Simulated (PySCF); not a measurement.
# B₂H₆OSSi: NMR shifts and electronic excitations at several levels of theory

How much do the NMR shifts and electronic excitations of B₂H₆OSSi (`BOBS[SiH3]`) depend on the level of theory, and what does each level cost?

Computed with PySCF 2.14.0, with density-fitted response routines of our own, on a single molecule in the gas phase. Atoms are numbered from 0 throughout.

## (1) The molecule as given

11 atoms, charge 0, multiplicity 1; geometry from: GFN2-xTB. The atoms were then displaced at random by about 0.01 Å, so the start is not that level's minimum.

Bonds of the start (Å): B0–O1 1.30, O1–B2 1.31, B2–S3 1.76, S3–Si4 2.15, B0–H5 1.16, B0–H6 1.20, B2–H7 1.18, Si4–H8 1.48, Si4–H9 1.45, Si4–H10 1.45.

## (2) Relaxing the molecule at PBE0-D3(BJ)/def2-SVP

What the job is given:

```
{"job": {"xc": "PBE0", "basis": "def2-SVP", "d3": "d3bj", "grid": 1, "shake": 0.01, "kind": "geom"}, "charge": 0, "multiplicity": 1}
B      1.825390     0.707240     0.243800
O      1.190140    -0.227940    -0.401900
B      0.541700    -1.173470    -1.035920
S     -1.193050    -1.384510    -0.868980
Si    -1.807030     0.182820     0.469730
H      2.223690     0.530690     1.318820
H      1.940560     1.782760    -0.278650
H      1.143680    -1.920900    -1.730900
H     -1.118780     0.014750     1.774520
H     -3.241660    -0.012370     0.596200
H     -1.466530     1.475100    -0.102380
```

On the command line:

```
OMP_NUM_THREADS=1 python probes_run.py task.json out
```

One launch serves the whole session: the jobs run in the order shown.

The program printed:

```text
step   0  E = -815.59847042  max force = 0.029344
step   1  E = -815.60499420  max force = 0.007031
step   2  E = -815.60497343  max force = 0.005104
step   3  E = -815.60515656  max force = 0.002658
step   4  E = -815.60518903  max force = 0.000559
step   5  E = -815.60519154  max force = 0.000377
optimisation converged
```

Wall time 20 s (1 thread of Arm Neoverse V2, shared host); peak memory 0.45 GiB.

Step by step:

| step | energy from step 0 (eV) | largest force component (eV/Å) |
| --- | --- | --- |
| 0 | 0.0000 | 1.5089 |
| 1 | -0.1775 | 0.3615 |
| 2 | -0.1770 | 0.2625 |
| 3 | -0.1819 | 0.1367 |
| 4 | -0.1828 | 0.0287 |
| 5 | -0.1829 | 0.0194 |

Close pairs (by a distance rule), those that changed most:

| bond | before (Å) | after (Å) | change (Å) |
| --- | --- | --- | --- |
| B2–S3 | 1.755 | 1.812 | +0.057 |
| B0–H5 | 1.160 | 1.209 | +0.049 |
| Si4–H10 | 1.454 | 1.492 | +0.038 |
| Si4–H9 | 1.453 | 1.489 | +0.036 |
| B0–O1 | 1.302 | 1.337 | +0.035 |
| O1–B2 | 1.310 | 1.338 | +0.028 |
| B2–H7 | 1.185 | 1.206 | +0.021 |
| S3–Si4 | 2.151 | 2.160 | +0.009 |

The end geometry stands in the next job.

| at the end point | value |
| --- | --- |
| point group (found at 0.08 Å tolerance) | Cs |
| rotational constants (GHz, main isotopes) | 4.369, 2.266, 1.540 |
| dipole moment (D) | 0.99 |

## (3) Nuclear shieldings: PBE0/6-31G*

What the job is given:

```
{"job": {"kind": "nmr", "xc": "PBE0", "basis": "6-31G*", "pop": true}, "charge": 0, "multiplicity": 1}
B      1.776020     0.802555     0.307834
O      1.111869    -0.163121    -0.336243
B      0.468868    -1.137989    -0.989719
S     -1.321587    -1.390829    -0.868902
Si    -1.884457     0.185333     0.496729
H      2.197058     0.570191     1.417509
H      1.921610     1.870424    -0.241411
H      1.083136    -1.896260    -1.698583
H     -1.203315     0.018348     1.813368
H     -3.358441     0.062976     0.668472
H     -1.547422     1.525248    -0.066101
```

With the program's defaults for keys left out, this is: GIAO PBE0/6-31G* NMR shielding, non-relativistic, gas phase.

The program printed:

```text
coarse grid: 10232 points
cycle   1  E = -815.8560817019  dE =  2.950e-01  |g| = 5.436e-01  |ddm| = 2.944e+00
cycle   2  E = -815.7548475534  dE =  1.012e-01  |g| = 9.108e-01  |ddm| = 1.053e+00
cycle   3  E = -815.9150961444  dE = -1.602e-01  |g| = 7.908e-02  |ddm| = 6.768e-01
cycle   4  E = -815.9165520831  dE = -1.456e-03  |g| = 3.184e-02  |ddm| = 1.398e-01
cycle   5  E = -815.9169023493  dE = -3.503e-04  |g| = 3.359e-03  |ddm| = 4.880e-02
cycle   6  E = -815.9169058694  dE = -3.520e-06  |g| = 1.230e-03  |ddm| = 6.089e-03
final grid: 89528 points
cycle   7  E = -815.8636008532  dE = -1.293e-05  |g| = 6.072e-03  |ddm| = 2.001e-02
cycle   8  E = -815.8635956624  dE =  5.191e-06  |g| = 8.158e-03  |ddm| = 1.280e-02
cycle   9  E = -815.8636099634  dE = -1.430e-05  |g| = 9.585e-04  |ddm| = 6.805e-03
cycle  10  E = -815.8636101920  dE = -2.286e-07  |g| = 1.901e-04  |ddm| = 1.180e-03
cycle  11  E = -815.8636102024  dE = -1.036e-08  |g| = 3.295e-05  |ddm| = 2.688e-04
cycle  12  E = -815.8636102026  dE = -2.485e-10  |g| = 1.536e-05  |ddm| = 5.408e-05
converged SCF energy = -815.8636102026

GIAO shielding tensors (ppm)
atom      isotropic    diamagn.    paramagn.     s11        s22        s33       span
  0 B       69.758     199.712    -129.954     24.218     71.587    113.469     89.250
  1 O       53.796     386.917    -333.121    -80.650     89.204    152.834    233.484
  2 B       73.843     200.236    -126.393     28.969     83.184    109.377     80.408
  3 S      702.156    1059.056    -356.900    497.418    766.419    842.630    345.212
  4 Si     442.290     881.256    -438.965    414.531    431.978    480.362     65.830
  5 H       26.163      30.371      -4.208     25.320     25.626     27.541      2.221
  6 H       26.159      30.318      -4.160     25.338     25.623     27.515      2.176
  7 H       26.034      28.432      -2.399     23.530     23.813     30.759      7.229
  8 H       27.328      30.539      -3.210     23.906     25.555     32.524      8.617
  9 H       27.492      28.438      -0.946     24.161     25.411     32.904      8.742
 10 H       27.331      30.545      -3.214     23.909     25.565     32.520      8.611
```

Wall time 6.3 s (1 thread of Arm Neoverse V2, shared host); peak memory 0.49 GiB.

The references, computed at this level on geometries of the same kind, shield at (ppm): 1H TMS 31.96, 29Si TMS 418.1, 17O H2O 324.2, 11B BF3·OEt2 112.3, 33S CS2 546. Their shielding less the atom's gives the shift. The references are single molecules in the gas phase, so shifts against H2O, NH3, PH3, H3PO4 or CFCl3 are not on the usual liquid scales and can be off by tens of ppm. Atoms listed in one row are averaged.

| atoms | environment | σ (ppm) | δ (ppm) |
| --- | --- | --- | --- |
| H7 | hydrogen on a boron bonded to O, S | 26.03 | 5.93 |
| H5, H6 | hydrogen on a boron bonded to O | 26.16 | 5.80 |
| H8, H9, H10 | hydrogen on a silicon bonded to S | 27.38 | 4.58 |
| B0 | boron bonded to O, 2 H | 69.8 | 42.5 |
| B2 | boron bonded to O, S, H | 73.8 | 38.4 |
| O1 | oxygen bonded to 2 B | 53.8 | 270.4 |
| S3 | sulfur bonded to B, Si | 702 | -156 |
| Si4 | silicon bonded to S, 3 H | 442.3 | -24.2 |

The run also stored atomic charges by several schemes (e):

| atoms | Mulliken | IAO | Hirshfeld | ESP fit |
| --- | --- | --- | --- | --- |
| B0 | 0.17 | 0.18 | 0.19 | 0.25 |
| O1 | -0.24 | -0.34 | -0.14 | -0.10 |
| B2 | 0.15 | 0.13 | 0.16 | 0.15 |
| S3 | -0.24 | -0.18 | -0.14 | -0.26 |
| Si4 | 0.31 | 0.51 | 0.28 | 0.28 |

Mayer bond orders: B0–O1 1.23, O1–B2 1.19, B2–S3 1.19, S3–Si4 0.93.

## (4) NMR shieldings: PBE0/6-311+G(2d,p)

The job, as its differences from that of step 3:

```diff
@@ -1,2 +1,2 @@
-{"job": {"kind": "nmr", "xc": "PBE0", "basis": "6-31G*", "pop": true}, "charge": 0, "multiplicity": 1}
+{"job": {"kind": "nmr", "xc": "PBE0", "basis": "6-311+G(2d,p)", "pop": true}, "charge": 0, "multiplicity": 1}
 B      1.776020     0.802555     0.307834
```

Level: GIAO PBE0/6-311+G(2d,p) NMR shielding, non-relativistic, gas phase.

The program printed:

```text
coarse grid: 10232 points
cycle   1  E = -815.8920202428  dE =  2.779e-01  |g| = 6.010e-01  |ddm| = 3.902e+00
cycle   2  E = -815.7704653180  dE =  1.216e-01  |g| = 1.004e+00  |ddm| = 8.440e-01
cycle   3  E = -815.9534617457  dE = -1.830e-01  |g| = 9.681e-02  |ddm| = 5.672e-01
cycle   4  E = -815.9550351932  dE = -1.573e-03  |g| = 4.928e-02  |ddm| = 1.588e-01
cycle   5  E = -815.9556659653  dE = -6.308e-04  |g| = 4.451e-03  |ddm| = 5.926e-02
cycle   6  E = -815.9556684486  dE = -2.483e-06  |g| = 1.845e-03  |ddm| = 6.888e-03
final grid: 89528 points
cycle   7  E = -815.9623554172  dE = -3.288e-05  |g| = 8.141e-03  |ddm| = 6.221e-02
cycle   8  E = -815.9623455262  dE =  9.891e-06  |g| = 1.092e-02  |ddm| = 1.198e-02
cycle   9  E = -815.9623659690  dE = -2.044e-05  |g| = 1.584e-03  |ddm| = 6.946e-03
cycle  10  E = -815.9623664057  dE = -4.367e-07  |g| = 3.230e-04  |ddm| = 1.350e-03
cycle  11  E = -815.9623664361  dE = -3.032e-08  |g| = 5.582e-05  |ddm| = 4.991e-04
cycle  12  E = -815.9623664370  dE = -9.150e-10  |g| = 1.617e-05  |ddm| = 9.317e-05
converged SCF energy = -815.9623664370

GIAO shielding tensors (ppm)
atom      isotropic    diamagn.    paramagn.     s11        s22        s33       span
  0 B       59.816     190.312    -130.496     10.157     60.860    108.432     98.275
  1 O       20.724     403.236    -382.512   -128.056     60.188    130.040    258.096
  2 B       64.307     185.239    -120.932     17.239     72.222    103.461     86.222
  3 S      655.471    1055.256    -399.785    439.156    720.178    807.080    367.925
  4 Si     403.587     880.858    -477.271    369.987    394.037    446.736     76.750
  5 H       25.812      29.640      -3.828     25.056     25.353     27.027      1.971
  6 H       25.807      29.641      -3.834     25.056     25.375     26.989      1.932
  7 H       25.534      27.839      -2.305     23.148     23.382     30.073      6.925
  8 H       26.669      30.102      -3.433     23.467     24.664     31.874      8.407
  9 H       26.856      28.262      -1.405     23.540     24.915     32.114      8.574
 10 H       26.670      30.107      -3.436     23.472     24.673     31.866      8.394
```

Wall time 16 s (1 thread of Arm Neoverse V2, shared host); peak memory 0.88 GiB.

Key values: δ B0 42.6, B2 38.1, O1 305.8, S3 -148, H7 5.98, H5 5.70 ppm (means over like atoms).

## (5) Nuclear shieldings: PBE0/def2-SVP

The job, as its differences from that of step 4:

```diff
@@ -1,2 +1,2 @@
-{"job": {"kind": "nmr", "xc": "PBE0", "basis": "6-311+G(2d,p)", "pop": true}, "charge": 0, "multiplicity": 1}
+{"job": {"kind": "nmr", "xc": "PBE0", "basis": "def2-SVP", "pop": true}, "charge": 0, "multiplicity": 1}
 B      1.776020     0.802555     0.307834
```

Method: GIAO PBE0/def2-SVP NMR shielding, non-relativistic, gas phase.

The program printed:

```text
coarse grid: 10232 points
cycle   1  E = -815.4417934403  dE =  2.607e-01  |g| = 5.348e-01  |ddm| = 3.262e+00
cycle   2  E = -815.3444224423  dE =  9.737e-02  |g| = 8.952e-01  |ddm| = 1.034e+00
cycle   3  E = -815.4978657720  dE = -1.534e-01  |g| = 7.918e-02  |ddm| = 6.536e-01
cycle   4  E = -815.4992484949  dE = -1.383e-03  |g| = 3.250e-02  |ddm| = 1.317e-01
cycle   5  E = -815.4995925647  dE = -3.441e-04  |g| = 3.148e-03  |ddm| = 4.659e-02
cycle   6  E = -815.4995955088  dE = -2.944e-06  |g| = 1.382e-03  |ddm| = 5.999e-03
final grid: 89528 points
cycle   7  E = -815.5965444630  dE = -1.952e-05  |g| = 6.603e-03  |ddm| = 2.211e-02
cycle   8  E = -815.5965366330  dE =  7.830e-06  |g| = 9.384e-03  |ddm| = 1.339e-02
cycle   9  E = -815.5965540597  dE = -1.743e-05  |g| = 1.051e-03  |ddm| = 7.391e-03
cycle  10  E = -815.5965543410  dE = -2.813e-07  |g| = 1.806e-04  |ddm| = 1.322e-03
cycle  11  E = -815.5965543510  dE = -9.967e-09  |g| = 3.553e-05  |ddm| = 2.624e-04
cycle  12  E = -815.5965543513  dE = -3.010e-10  |g| = 1.604e-05  |ddm| = 5.568e-05
converged SCF energy = -815.5965543513

GIAO shielding tensors (ppm)
atom      isotropic    diamagn.    paramagn.     s11        s22        s33       span
  0 B       66.203     200.614    -134.411     19.480     65.984    113.146     93.666
  1 O       46.957     379.353    -332.396   -103.236     86.620    157.488    260.725
  2 B       70.456     200.960    -130.504     24.427     77.728    109.212     84.785
  3 S      714.528    1058.347    -343.820    517.034    787.273    839.276    322.242
  4 Si     464.333     879.758    -415.425    425.924    455.717    511.358     85.434
  5 H       25.745      30.530      -4.785     24.888     25.335     27.010      2.122
  6 H       25.740      30.468      -4.728     24.895     25.345     26.980      2.085
  7 H       25.525      28.582      -3.056     23.045     23.121     30.409      7.363
  8 H       26.769      30.729      -3.960     23.475     24.800     32.031      8.556
  9 H       26.881      28.273      -1.391     23.373     24.842     32.430      9.057
 10 H       26.772      30.734      -3.962     23.481     24.810     32.024      8.543
```

Wall time 7 s (1 thread of Arm Neoverse V2, shared host); peak memory 0.55 GiB.

Key values: δ B0 44.5, B2 40.2, O1 296.1, S3 -147, H7 5.82, H5 5.60 ppm (means over like atoms).

## (6) Nuclear shieldings: PBE0/def2-TZVP

The job, as its differences from that of step 5:

```diff
@@ -1,2 +1,2 @@
-{"job": {"kind": "nmr", "xc": "PBE0", "basis": "def2-SVP", "pop": true}, "charge": 0, "multiplicity": 1}
+{"job": {"kind": "nmr", "xc": "PBE0", "basis": "def2-TZVP", "pop": true}, "charge": 0, "multiplicity": 1}
 B      1.776020     0.802555     0.307834
```

Method: GIAO PBE0/def2-TZVP NMR shielding, non-relativistic, gas phase.

The program printed:

```text
coarse grid: 10232 points
cycle   1  E = -815.9110646277  dE =  2.877e-01  |g| = 5.961e-01  |ddm| = 2.614e+00
cycle   2  E = -815.7888528383  dE =  1.222e-01  |g| = 1.010e+00  |ddm| = 7.749e-01
cycle   3  E = -815.9733028415  dE = -1.845e-01  |g| = 9.091e-02  |ddm| = 4.812e-01
cycle   4  E = -815.9747681103  dE = -1.465e-03  |g| = 4.623e-02  |ddm| = 1.029e-01
cycle   5  E = -815.9753338600  dE = -5.657e-04  |g| = 4.164e-03  |ddm| = 4.328e-02
cycle   6  E = -815.9753365287  dE = -2.669e-06  |g| = 1.801e-03  |ddm| = 4.221e-03
final grid: 89528 points
cycle   7  E = -815.9756030030  dE = -4.963e-05  |g| = 7.868e-03  |ddm| = 1.108e-01
cycle   8  E = -815.9755943955  dE =  8.607e-06  |g| = 1.040e-02  |ddm| = 1.096e-02
cycle   9  E = -815.9756129918  dE = -1.860e-05  |g| = 1.559e-03  |ddm| = 5.596e-03
cycle  10  E = -815.9756134012  dE = -4.094e-07  |g| = 3.396e-04  |ddm| = 1.079e-03
cycle  11  E = -815.9756134339  dE = -3.264e-08  |g| = 6.124e-05  |ddm| = 3.510e-04
cycle  12  E = -815.9756134350  dE = -1.099e-09  |g| = 1.798e-05  |ddm| = 7.571e-05
cycle  13  E = -815.9756134351  dE = -9.095e-11  |g| = 4.579e-06  |ddm| = 1.883e-05
converged SCF energy = -815.9756134351

GIAO shielding tensors (ppm)
atom      isotropic    diamagn.    paramagn.     s11        s22        s33       span
  0 B       59.295     203.504    -144.210      9.131     60.802    107.952     98.821
  1 O       18.288     380.760    -362.472   -132.408     58.572    128.701    261.109
  2 B       63.359     200.076    -136.717     14.986     71.577    103.516     88.530
  3 S      646.615    1055.241    -408.626    426.219    712.102    801.525    375.306
  4 Si     393.457     881.494    -488.037    359.609    384.354    436.409     76.800
  5 H       25.772      30.778      -5.006     24.981     25.380     26.955      1.974
  6 H       25.767      30.726      -4.959     24.982     25.406     26.913      1.931
  7 H       25.476      28.285      -2.809     23.140     23.273     30.015      6.875
  8 H       26.656      30.467      -3.811     23.559     24.609     31.799      8.240
  9 H       26.806      28.637      -1.831     23.528     24.819     32.070      8.542
 10 H       26.657      30.472      -3.815     23.563     24.619     31.790      8.227
```

Wall time 19 s (1 thread of Arm Neoverse V2, shared host); peak memory 0.9 GiB.

This run: δ B0 43.3, B2 39.3, O1 314.3, S3 -154, H7 6.01, H5 5.71 ppm (means over like atoms).

## (7) Nuclear shieldings: PBE0/cc-pVDZ

The job, as its differences from that of step 6:

```diff
@@ -1,2 +1,2 @@
-{"job": {"kind": "nmr", "xc": "PBE0", "basis": "def2-TZVP", "pop": true}, "charge": 0, "multiplicity": 1}
+{"job": {"kind": "nmr", "xc": "PBE0", "basis": "cc-pVDZ", "pop": true}, "charge": 0, "multiplicity": 1}
 B      1.776020     0.802555     0.307834
```

Level: GIAO PBE0/cc-pVDZ NMR shielding, non-relativistic, gas phase.

The program printed:

```text
coarse grid: 10232 points
cycle   1  E = -815.8327429440  dE =  3.339e-01  |g| = 5.374e-01  |ddm| = 6.140e+00
cycle   2  E = -815.7308072127  dE =  1.019e-01  |g| = 9.107e-01  |ddm| = 1.837e+00
cycle   3  E = -815.8894325838  dE = -1.586e-01  |g| = 8.044e-02  |ddm| = 1.035e+00
cycle   4  E = -815.8908758546  dE = -1.443e-03  |g| = 3.308e-02  |ddm| = 2.175e-01
cycle   5  E = -815.8912419059  dE = -3.661e-04  |g| = 3.275e-03  |ddm| = 7.862e-02
cycle   6  E = -815.8912452366  dE = -3.331e-06  |g| = 1.378e-03  |ddm| = 1.057e-02
final grid: 89528 points
cycle   7  E = -815.9074513950  dE = -1.674e-05  |g| = 5.966e-03  |ddm| = 4.600e-02
cycle   8  E = -815.9074464716  dE =  4.923e-06  |g| = 7.967e-03  |ddm| = 2.400e-02
cycle   9  E = -815.9074600711  dE = -1.360e-05  |g| = 1.011e-03  |ddm| = 1.242e-02
cycle  10  E = -815.9074603085  dE = -2.373e-07  |g| = 2.045e-04  |ddm| = 1.986e-03
cycle  11  E = -815.9074603213  dE = -1.278e-08  |g| = 2.900e-05  |ddm| = 4.235e-04
cycle  12  E = -815.9074603215  dE = -2.019e-10  |g| = 1.526e-05  |ddm| = 8.605e-05
converged SCF energy = -815.9074603215

GIAO shielding tensors (ppm)
atom      isotropic    diamagn.    paramagn.     s11        s22        s33       span
  0 B       69.592     202.530    -132.937     23.338     69.504    115.935     92.596
  1 O       40.343     370.630    -330.286   -109.481     79.805    150.706    260.187
  2 B       73.402     202.167    -128.765     27.452     81.757    110.997     83.545
  3 S      704.276    1059.575    -355.299    505.128    769.070    838.630    333.503
  4 Si     467.745     881.848    -414.104    437.308    458.243    507.683     70.375
  5 H       25.581      30.806      -5.226     24.729     25.229     26.784      2.056
  6 H       25.575      30.752      -5.178     24.734     25.235     26.755      2.022
  7 H       25.341      28.644      -3.304     22.749     23.063     30.210      7.461
  8 H       26.739      30.481      -3.742     23.358     24.670     32.190      8.832
  9 H       26.899      28.472      -1.573     23.296     24.833     32.568      9.272
 10 H       26.741      30.487      -3.745     23.362     24.680     32.183      8.821
```

Wall time 7.9 s (1 thread of Arm Neoverse V2, shared host); peak memory 0.59 GiB.

In short: δ B0 44.2, B2 40.4, O1 303.0, S3 -155, H7 5.95, H5 5.71 ppm (means over like atoms).

## (8) NMR shieldings: PBE0/cc-pVTZ

The job, as its differences from that of step 7:

```diff
@@ -1,2 +1,2 @@
-{"job": {"kind": "nmr", "xc": "PBE0", "basis": "cc-pVDZ", "pop": true}, "charge": 0, "multiplicity": 1}
+{"job": {"kind": "nmr", "xc": "PBE0", "basis": "cc-pVTZ", "pop": true}, "charge": 0, "multiplicity": 1}
 B      1.776020     0.802555     0.307834
```

With the program's defaults for keys left out, this is: GIAO PBE0/cc-pVTZ NMR shielding, non-relativistic, gas phase.

The program printed:

```text
coarse grid: 10232 points
cycle   1  E = -815.9049753342  dE =  2.954e-01  |g| = 5.929e-01  |ddm| = 6.257e+00
cycle   2  E = -815.7858207023  dE =  1.192e-01  |g| = 1.003e+00  |ddm| = 1.733e+00
cycle   3  E = -815.9666869829  dE = -1.809e-01  |g| = 9.034e-02  |ddm| = 1.028e+00
cycle   4  E = -815.9681755597  dE = -1.489e-03  |g| = 4.312e-02  |ddm| = 1.767e-01
cycle   5  E = -815.9687076067  dE = -5.320e-04  |g| = 4.084e-03  |ddm| = 7.058e-02
cycle   6  E = -815.9687111445  dE = -3.538e-06  |g| = 1.772e-03  |ddm| = 9.132e-03
final grid: 89528 points
cycle   7  E = -815.9790247208  dE = -5.291e-05  |g| = 7.674e-03  |ddm| = 7.075e-02
cycle   8  E = -815.9790150789  dE =  9.642e-06  |g| = 1.076e-02  |ddm| = 2.151e-02
cycle   9  E = -815.9790354963  dE = -2.042e-05  |g| = 1.334e-03  |ddm| = 1.248e-02
cycle  10  E = -815.9790358394  dE = -3.431e-07  |g| = 3.048e-04  |ddm| = 2.022e-03
cycle  11  E = -815.9790358664  dE = -2.699e-08  |g| = 5.775e-05  |ddm| = 5.427e-04
cycle  12  E = -815.9790358674  dE = -1.045e-09  |g| = 1.672e-05  |ddm| = 9.195e-05
cycle  13  E = -815.9790358675  dE = -8.095e-11  |g| = 4.484e-06  |ddm| = 3.167e-05
converged SCF energy = -815.9790358675

GIAO shielding tensors (ppm)
atom      isotropic    diamagn.    paramagn.     s11        s22        s33       span
  0 B       60.006     200.463    -140.458     10.279     61.191    108.547     98.269
  1 O       22.491     379.176    -356.685   -126.577     62.288    131.763    258.341
  2 B       64.214     199.380    -135.166     16.358     72.386    103.898     87.540
  3 S      676.494    1059.416    -382.923    468.557    737.821    823.103    354.546
  4 Si     416.277     884.758    -468.481    383.902    406.049    458.880     74.978
  5 H       25.723      30.497      -4.774     24.914     25.332     26.924      2.010
  6 H       25.718      30.452      -4.734     24.914     25.359     26.882      1.968
  7 H       25.412      28.478      -3.066     22.994     23.226     30.015      7.021
  8 H       26.661      30.360      -3.699     23.458     24.629     31.896      8.438
  9 H       26.836      28.246      -1.410     23.470     24.822     32.217      8.748
 10 H       26.662      30.365      -3.703     23.462     24.638     31.886      8.424
```

Wall time 29 s (1 thread of Arm Neoverse V2, shared host); peak memory 0.93 GiB.

In short: δ B0 42.7, B2 38.5, O1 312.3, S3 -152, H7 5.88, H5 5.57 ppm (means over like atoms).

(Part 1 of 2 ends here.)
